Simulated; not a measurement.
# CH5BOSi: molecular dynamics, part 2 of 2

The plan is to follow the molecule's vibrations and see whether its bonds hold. The start is relaxed first. Runs: 150 steps of 0.5 fs at constant energy, with velocities drawn for 100 K; 120 steps of 3 fs at constant energy, with velocities drawn for 2000 K. SMILES of the start: B1OC[SiH2]1.

UKS PBE-D4/STO-3G.

### 7 Run 2

120 steps of 3 fs at constant energy, with velocities drawn for 2000 K, from the relaxed start.

input.yaml

```yaml
crystal:
  periodic: [false, false, false]
  atoms:
    - { symbol: B, position_ang: [-0.84975, 0.480626, -1.005648] }
    - { symbol: O, position_ang: [0.483718, 0.847141, -1.094168] }
    - { symbol: C, position_ang: [1.070066, 0.142089, 0.139972] }
    - { symbol: Si, position_ang: [-0.638317, -0.582566, 0.62743] }
    - { symbol: H, position_ang: [-1.62116, 0.854619, -1.815335] }
    - { symbol: H, position_ang: [1.870999, -0.54945, -0.206581] }
    - { symbol: H, position_ang: [1.533684, 0.917043, 0.791397] }
    - { symbol: H, position_ang: [-0.658774, -2.041766, 0.61632] }
    - { symbol: H, position_ang: [-1.101966, -0.114136, 1.929512] }
magnetization:
  spin_polarized: true
basis:
  gaussian: { orbitals: STO-3G }
hamiltonian:
  xc: pbe
  dispersion: d4
md:
  timestep: 3.0
  n_steps: 120
  ensemble: nve
  temperature: 2000.0
  initial_velocities: maxwell_boltzmann
  seed: 220073
```

Started as:

```sh
$ dft run input.yaml --threads 1 --pin off --max-ram 2048MiB --backend cpu --events-out ev --progress --plain --runs-dir out
```

Standard output, shortened:

```text
Warning: RAYON_NUM_THREADS=1 ignored (pool sized by the plan → 1); use --threads N
[...]
Functional definition: PBE
[...]
413 factors; integrals over basis functions are off by at most 1.7e-5 eV
[...]
mean field -11569.81277131 eV, -425.1827770450 hartree, gradient 1.1e-5 eV, S^2 0.000000; 0 other end points of the search recorded, 0 dependent functions left out
[...]
reference -11569.81279188 eV, -425.1827778007 hartree; 19, 19 occupied and 10, 10 virtual orbitals, 413 factors
md step     0: t =     0.00 fs  T =  2000.0 K  F+E_penalty+E_count = -11569.97922844 eV  E_kin = 1.809640 eV  conserved = -11568.16958846 eV  (25 SCF iters)
[...]
md step    14: t =    42.00 fs  T = 49847.6 K  F+E_penalty+E_count = -11557.30203610 eV  E_kin = 45.103098 eV  conserved = -11512.19893809 eV  (37 SCF iters, 31 dispersion substeps)
[...]
md step    28: t =    84.00 fs  T = 49899.5 K  F+E_penalty+E_count = -11557.02047169 eV  E_kin = 45.150104 eV  conserved = -11511.87036712 eV  (55 SCF iters, 31 dispersion substeps)
[...]
md step    42: t =   126.00 fs  T = 60907.8 K  F+E_penalty+E_count = -11549.81048685 eV  E_kin = 55.110620 eV  conserved = -11494.69986665 eV  (46 SCF iters, 29 dispersion substeps)
[...]
md step    56: t =   168.00 fs  T = 60483.3 K  F+E_penalty+E_count = -11549.91195737 eV  E_kin = 54.726483 eV  conserved = -11495.18547336 eV  (40 SCF iters, 29 dispersion substeps)
md step    57: t =   171.00 fs  T = 60510.0 K  F+E_penalty+E_count = -11549.93197847 eV  E_kin = 54.750669 eV  conserved = -11495.18130889 eV  (37 SCF iters, 29 dispersion substeps)
md step    58: t =   174.00 fs  T = 60492.6 K  F+E_penalty+E_count = -11549.87096558 eV  E_kin = 54.734872 eV  conserved = -11495.13609340 eV  (37 SCF iters, 29 dispersion substeps)
```

### 8 The output, continued: dynamics from the start

Output, continued, shortened:

```text
md step    59: t =   177.00 fs  T = 60445.6 K  F+E_penalty+E_count = -11549.88247457 eV  E_kin = 54.692419 eV  conserved = -11495.19005477 eV  (36 SCF iters, 29 dispersion substeps)
[...]
md step    74: t =   222.00 fs  T = 60610.5 K  F+E_penalty+E_count = -11548.53404919 eV  E_kin = 54.841636 eV  conserved = -11493.69241245 eV  (39 SCF iters, 31 dispersion substeps)
[...]
md step    89: t =   267.00 fs  T = 88737.3 K  F+E_penalty+E_count = -11542.64611132 eV  E_kin = 80.291268 eV  conserved = -11462.35484297 eV  (30 SCF iters, 31 dispersion substeps)
[...]
md step   104: t =   312.00 fs  T = 88664.5 K  F+E_penalty+E_count = -11542.57704186 eV  E_kin = 80.225434 eV  conserved = -11462.35160771 eV  (30 SCF iters, 21 dispersion substeps)
[...]
Total energy: -11542.59348055 eV, -424.1824865592 hartree
Atom 0 at    -0.461616    -4.764009     2.221929 Å, force     0.220915    -0.599277    -0.807228 eV/Å
Atom 1 at     3.375445    -3.761103    -3.317959 Å, force     3.521487    -4.568441     0.572256 eV/Å
Atom 2 at     4.149203    -4.764726    -3.192357 Å, force    -3.522041     4.568257    -0.571534 eV/Å
Atom 3 at    -0.849669    -3.707010     3.643224 Å, force    -0.220361     0.599461     0.806505 eV/Å
Atom 4 at  -167.697807    36.147660  -125.708294 Å, force    -0.000000     0.000000     0.000000 eV/Å
Atom 5 at   -81.591607    46.358782   -67.699717 Å, force     0.000000    -0.000000    -0.000000 eV/Å
Atom 6 at    82.178831   152.299598   151.462641 Å, force     0.000000     0.000000    -0.000000 eV/Å
Atom 7 at    59.484474    23.610891   -31.812315 Å, force    -0.000000    -0.000000     0.000000 eV/Å
Atom 8 at    26.787607    15.557682    31.436442 Å, force    -0.000000    -0.000000    -0.000000 eV/Å
Dipole moment:    -0.067585     0.112750     0.058938 e Å
```

Run time: 5.2 min. Hardware: 1 thread of an Arm CPU, shared host; peak memory 0.11 GiB.

### 9 Frames and traces

The trajectory, every 5 steps (energies from step 0):

```
time (fs)  T (K)  potential energy change (meV/atom)  total energy change (meV/atom)
      0.0   2000                                 0.0                            0.00
     15.0  26548                               874.4                         3342.37
     30.0  49679                              1427.6                         6221.08
     45.0  49355                              1466.4                         6227.25
     60.0  49910                              1421.8                         6238.39
     75.0  49542                              1463.3                         6242.96
     90.0  49276                              1500.9                         6253.88
    105.0  51585                              1798.7                         6783.75
    120.0  62450                              2057.3                         8134.61
    135.0  61282                              2173.5                         8133.47
    150.0  60487                              2235.1                         8115.09
    165.0  60576                              2211.1                         8100.05
    180.0  60399                              2259.2                         8130.35
    195.0  60338                              2233.9                         8098.89
    210.0  60437                              2257.0                         8131.98
    225.0  62076                              2291.1                         8330.89
    240.0  70296                              2514.6                         9380.76
    255.0  88858                              3018.2                        11750.58
    270.0  88868                              3017.7                        11750.99
    285.0  88867                              3018.5                        11751.74
    300.0  88824                              3024.5                        11753.39
    315.0  88746                              3034.7                        11755.72
    330.0  88698                              3041.1                        11757.30
    345.0  88658                              3045.4                        11757.52
    360.0  88679                              3042.9                        11757.16
```

time (fs), T (K) and a bar:
```
      0.0       2000 
     15.0      26548 ########
     30.0      49679 ################
     48.0      48719 ################
     63.0      49575 ################
     78.0      50346 #################
     93.0      48936 ################
    111.0      62764 #####################
    126.0      60908 ####################
    141.0      61432 #####################
    156.0      60436 ####################
    171.0      60510 ####################
    189.0      60459 ####################
    204.0      60356 ####################
    219.0      61233 ####################
    234.0      61416 #####################
    249.0      88772 ##############################
    267.0      88737 ##############################
    282.0      88697 ##############################
    297.0      88679 ##############################
    312.0      88665 ##############################
    330.0      88698 ##############################
    345.0      88658 ##############################
    360.0      88679 ##############################
```

Bonds that form or break, judged by distance (formed within 1.15 times the sum of covalent radii and held on average over 12 fs, broken when stretched by half; pairs already stretched at the start don't count as bonds):

```
time (fs)    bond   event
     12.0   C3–H7  breaks
     24.0   B1–H5  breaks
    108.0   C3–H6  breaks
    132.0   B1–O2  breaks
    165.0  C3–Si4  breaks
    240.0  Si4–H9  breaks
    246.0  Si4–H8  breaks
```

Reading of run 2. The temperature runs away to 89513 K: the integration has become unstable, and nothing after that is physical.

### 10 What came out

This closing draws on all 2 parts.

| quantity | value |
| --- | --- |
| relaxation of the start | 6 moves, 2.106 eV lower |
| run 1: length | 150 steps of 0.5 fs |
| run 1: temperature, first and last step | 100 and 53 K |
| run 1: temperature, second half | mean 51 K, from 14 to 74 K |
| run 1: potential energy, second half | +5 meV/atom from this run's first step |
| run 1: largest change of the total energy | 0.09 meV/atom |
| run 1: bonds formed or broken | 0 |
| run 2: length | 120 steps of 3 fs |
| run 2: temperature, first and last step | 2000 and 88679 K |
| run 2: temperature, second half | mean 79023 K, from 60338 to 89513 K |
| run 2: potential energy, second half | +2783 meV/atom from this run's first step |
| run 2: largest change of the total energy | 11792.90 meV/atom |
| run 2: bonds formed or broken | 7 |

In words: Mean temperatures of the second halves: 51 K, none that means anything (unstable run). Bonds changed in run 2 (an artefact of the unstable or too long step). The nuclei move classically, without zero-point motion, which matters most for hydrogen. In so small a basis the energies are only a sketch.
